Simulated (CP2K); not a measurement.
# SnNH3OF2 (SMILES [NH2][Sn]([OH])([F])[F]): AM1

Aim: the vertical ionisation energy of SnNH3OF2 at AM1, from 2 runs. 

The calculation is run with CP2K 2026.2.

6 further runs of the same task are left out: 5 that didn't finish, 1 set aside as unsound or not needed.

## (1) The molecule

The species is SnNH3OF2 (8 atoms), meant as a singlet with charge 0. SMILES: `[NH2][Sn]([OH])([F])[F]`. Geometry: a GFN2-xTB relaxation, a rough one for these elements and not checked as a minimum. This is one conformer, not always the lowest.

Bond lengths: N1–Sn2 1.981 Å, Sn2–O3 1.888 Å, Sn2–F4 1.937 Å, Sn2–F5 1.921 Å, N1–H6 1.018 Å, N1–H7 1.017 Å, O3–H8 0.961 Å. Angles: N1–Sn2–O3 118.7°, N1–Sn2–F4 112.8°, N1–Sn2–F5 109.1°, O3–Sn2–F4 103.5°, O3–Sn2–F5 106.6°, F4–Sn2–F5 105.0°, Sn2–N1–H6 109.9°, Sn2–N1–H7 110.4°, Sn2–O3–H8 113.8°, H6–N1–H7 107.5°.

## (2) Energy and gradient at AM1

File molecule.xyz:

```xyz
8

N     -0.387240     1.621870     0.093900
Sn     0.162460    -0.278630    -0.008890
O     -0.721270    -1.539850     1.084090
F     -0.016700    -1.017910    -1.789790
F      2.034380    -0.414600     0.400560
H      0.432950     2.222220     0.042620
H     -0.990120     1.860110    -0.689670
H     -0.514470    -2.453230     0.867180
```

File job.py:

```python
import numpy as np
from ase.io import read
from ase.calculators.cp2k import CP2K

atoms = read("molecule.xyz")
atoms.set_cell([13.0, 14.7, 12.9])
atoms.center()
cp2k_input = """
&FORCE_EVAL
  METHOD QS
  &DFT
    # Quickstep
    &QS
      METHOD AM1
      EPS_DEFAULT 1.0E-10
      &SE
        &COULOMB
          CUTOFF [angstrom] 50
          RC_RANGE [angstrom] 0
        &END COULOMB
        &EXCHANGE
          CUTOFF [angstrom] 50
          RC_RANGE [angstrom] 0
        &END EXCHANGE
      &END SE
    &END QS
    &POISSON
      PERIODIC NONE
      POISSON_SOLVER ANALYTIC
    &END POISSON
    &SCF
      SCF_GUESS ATOMIC
      EPS_SCF 1.0E-07
      MAX_SCF 30
      &OT
        MINIMIZER DIIS
        PRECONDITIONER FULL_ALL
      &END OT
      &OUTER_SCF
        EPS_SCF 1.0E-07
        MAX_SCF 10
      &END OUTER_SCF
    &END SCF
    &PRINT
      &MOMENTS
        PERIODIC F
        REFERENCE COM
        MAX_MOMENT 1
      &END MOMENTS
      &MO_CUBES
        NLUMO 3
        NHOMO -1
        WRITE_CUBE F
      &END MO_CUBES
      &HIRSHFELD OFF
      &END HIRSHFELD
    &END PRINT
  &END DFT
  &SUBSYS
  &END SUBSYS
&END FORCE_EVAL
"""
calculator = CP2K(command="cp2k.psmp -s", label="molecule", inp=cp2k_input, basis_set=None, basis_set_file=None, potential_file=None, pseudo_potential=None, xc=None, cutoff=None, max_scf=None, charge=None, uks=False,
            force_eval_method=None, print_level="LOW", poisson_solver=None, stress_tensor=False)
atoms.calc = calculator
e = atoms.get_potential_energy()
f = atoms.get_forces()
print(f"energy = {e:.6f} eV")
print("forces (eV/angstrom):")
for s, v in zip(atoms.get_chemical_symbols(), f):
    print(f"{s:2s} {v[0]:10.5f} {v[1]:10.5f} {v[2]:10.5f}")
```

Command:

```console
OMP_NUM_THREADS=1 python job.py
```

The log of the run:

```text
energy = -1621.299518 eV
forces (eV/angstrom):
N     0.50223    0.88089   -1.48691
Sn    2.04245    1.75109   -2.41179
O    -1.75258   -2.94827    2.13535
F     0.00167    0.23002    0.33519
F    -0.09967    0.07698   -0.02236
H    -0.88069   -0.36967    0.35960
H     0.30723   -0.05579    0.95670
H    -0.12064    0.43474    0.13421
```

molecule.out (excerpt; [...] marks lines left out):

```text
CP2K| version string:                                       CP2K version 2026.2
[...]
 GLOBAL| Method name                                                        CP2K
[...]
 GLOBAL| Run type                                                   ENERGY_FORCE
[...]
 *** WARNING in qs_kind_types.F:2264 :: Information provided in the input ***
 *** file regarding BASIS for KIND <N> will be ignored!                   ***
 *** WARNING in qs_kind_types.F:2264 :: Information provided in the input ***
 *** file regarding BASIS for KIND <Sn> will be ignored!                  ***
 *** WARNING in qs_kind_types.F:2264 :: Information provided in the input ***
 *** file regarding BASIS for KIND <O> will be ignored!                   ***
 *** WARNING in qs_kind_types.F:2264 :: Information provided in the input ***
 *** file regarding BASIS for KIND <F> will be ignored!                   ***
 *** WARNING in qs_kind_types.F:2264 :: Information provided in the input ***
 *** file regarding BASIS for KIND <H> will be ignored!                   ***
[...]
                             - Atoms:                                          8
[...]
                             - Spherical basis functions:                     23
[...]
 Number of electrons:                                                         32
[...]
     1 OT DIIS     0.15E+00    0.0     0.30364178       -54.9610786154 -5.50E+01
[...]
    10 OT DIIS     0.15E+00    0.0     0.00000008       -59.5816635500 -1.12E-12
  *** SCF run converged in    10 steps ***
  Core-core repulsion energy [eV]:                           2167.00431969837155
  Core Hamiltonian energy [eV]:                             -2774.28069437289605
  Two-electron integral energy [eV]:                        -2028.04628599533999
  Electronic energy [eV]:                                   -3788.30383737056582
  Total energy [eV]:                                        -1621.29951767219472
  Atomic reference energy [eV]:                              1616.99658281718416
  Heat of formation [kcal/mol]:                               -99.22804290333706
[...]
 SE_DIPOLE| Moment [Debye]          0.60445818      -1.37775025       0.75661622
 SE_DIPOLE| Derivative [a.u.]       0.00000000       0.00000000       0.00000000
[...]
 ENERGY| Total FORCE_EVAL ( QS ) energy [hartree]            -59.581663550035941
[...]
```

Wall time 2 s (1 thread of Arm Neoverse N1, shared host); peak memory 0.14 GiB.

## (3) The doublet cation, same level

molecule.xyz is that of step 2.

File cp2k_ase.py:

```python
import numpy as np
from ase.io import read
from ase.calculators.cp2k import CP2K

atoms = read("molecule.xyz")
atoms.set_cell([13.0, 14.7, 12.9])
atoms.center()
cp2k_input = """
&FORCE_EVAL
   METHOD QS
   &DFT
      CHARGE 1
      MULTIPLICITY 2
      LSD T
      &QS
         METHOD AM1
         EPS_DEFAULT 1.0E-10
         &SE
            &COULOMB
               CUTOFF [angstrom] 50
               RC_RANGE [angstrom] 0
            &END COULOMB
            &EXCHANGE
               CUTOFF [angstrom] 50
               RC_RANGE [angstrom] 0
            &END EXCHANGE
         &END SE
      &END QS
      &POISSON
         PERIODIC NONE
         POISSON_SOLVER ANALYTIC
      &END POISSON
      &SCF
         SCF_GUESS ATOMIC
         EPS_SCF 1.0E-07
         MAX_SCF 80
         ADDED_MOS 8
         &DIAGONALIZATION
            ALGORITHM STANDARD
         &END DIAGONALIZATION
         &MIXING
            METHOD DIRECT_P_MIXING
            ALPHA 0.4
         &END MIXING
      &END SCF
      &PRINT
         &MOMENTS
            PERIODIC F
            REFERENCE COM
            MAX_MOMENT 1
         &END MOMENTS
         &MO ON
            ENERGIES T
            OCCUPATION_NUMBERS T
            NDIGITS 6
            &EACH
               QS_SCF 0
            &END EACH
            ADD_LAST NUMERIC
         &END MO
         &HIRSHFELD OFF
         &END HIRSHFELD
      &END PRINT
   &END DFT
   &SUBSYS
   &END SUBSYS
&END FORCE_EVAL
"""
cp2k = CP2K(command="cp2k.psmp -s", label="qs", inp=cp2k_input, basis_set=None, basis_set_file=None, potential_file=None, pseudo_potential=None, xc=None, cutoff=None, max_scf=None, charge=None, uks=False,
            force_eval_method=None, print_level="LOW", poisson_solver=None, stress_tensor=False)
atoms.calc = cp2k
e = atoms.get_potential_energy()
f = atoms.get_forces()
print(f"energy = {e:.6f} eV")
print("forces (eV/angstrom):")
for s, v in zip(atoms.get_chemical_symbols(), f):
    print(f"{s:2s} {v[0]:10.5f} {v[1]:10.5f} {v[2]:10.5f}")
```

Command:

```console
OMP_NUM_THREADS=1 python cp2k_ase.py
```

The log of the run:

```text
energy = -1611.177362 eV
forces (eV/angstrom):
N     0.82590    2.00075   -2.64818
Sn    3.04238   -2.62033   -1.96795
O    -1.74707   -2.00716    2.07212
F    -0.00901    0.85748    0.70497
F    -0.70855    0.54960   -0.19133
H    -0.64402    0.58745    1.00830
H    -0.67581    0.58401    0.98002
H    -0.08381    0.04820    0.04205
```

qs.out (excerpt; [...] marks lines left out):

```text
CP2K| version string:                                       CP2K version 2026.2
[...]
 GLOBAL| Method name                                                        CP2K
[...]
 GLOBAL| Run type                                                   ENERGY_FORCE
[...]
 *** WARNING in qs_kind_types.F:2264 :: Information provided in the input ***
 *** file regarding BASIS for KIND <N> will be ignored!                   ***
 *** WARNING in qs_kind_types.F:2264 :: Information provided in the input ***
 *** file regarding BASIS for KIND <Sn> will be ignored!                  ***
 *** WARNING in qs_kind_types.F:2264 :: Information provided in the input ***
 *** file regarding BASIS for KIND <O> will be ignored!                   ***
 *** WARNING in qs_kind_types.F:2264 :: Information provided in the input ***
 *** file regarding BASIS for KIND <F> will be ignored!                   ***
 *** WARNING in qs_kind_types.F:2264 :: Information provided in the input ***
 *** file regarding BASIS for KIND <H> will be ignored!                   ***
[...]
                             - Atoms:                                          8
[...]
                             - Spherical basis functions:                     23
[...]
 Number of electrons:                                                         16
[...]
     1 P_Mix/Diag. 0.40E+00    0.0     0.37327369       -53.4115354334 -5.34E+01
[...]
    28 DIIS/Diag.  0.86E-07    0.0     0.00000007       -59.2096811467 -3.98E-13
  *** SCF run converged in    28 steps ***
  Core-core repulsion energy [eV]:                           2167.00431969837155
  Core Hamiltonian energy [eV]:                             -2716.97576964255904
  Two-electron integral energy [eV]:                        -2122.41182352656097
  Electronic energy [eV]:                                   -3778.18168140583975
  Total energy [eV]:                                        -1611.17736170746844
  Atomic reference energy [eV]:                              1616.99658281718416
  Heat of formation [kcal/mol]:                               134.19443737719934
[...]
 SE_DIPOLE| Moment [Debye]          2.42224666      -7.07962535       0.37794011
 SE_DIPOLE| Derivative [a.u.]       0.00000000       0.00000000       0.00000000
 ENERGY| Total FORCE_EVAL ( QS ) energy [hartree]            -59.209681146711517
[...]
```

It took 1.5 s on 1 thread of Arm Neoverse N1, shared host; peak memory 0.14 GiB.

## (4) Results

At AM1:

| quantity | value |
| --- | --- |
| singlet SnNH3OF2: total energy | -59.58166 Eh |
| singlet SnNH3OF2: dipole moment | 1.68 D |
| singlet SnNH3OF2: heat of formation | -99.2 kcal/mol |
| doublet cation: total energy | -59.20968 Eh |
| doublet cation: HOMO energy (highest over α and β) | -17.51 eV |
| doublet cation: LUMO energy (lowest over α and β) | -9.32 eV |
| doublet cation: heat of formation | 134.2 kcal/mol |
| vertical ionisation energy (to the doublet cation) | 10.122 eV |

In words: Removing an electron at fixed nuclei costs 10.12 eV (977 kJ/mol).
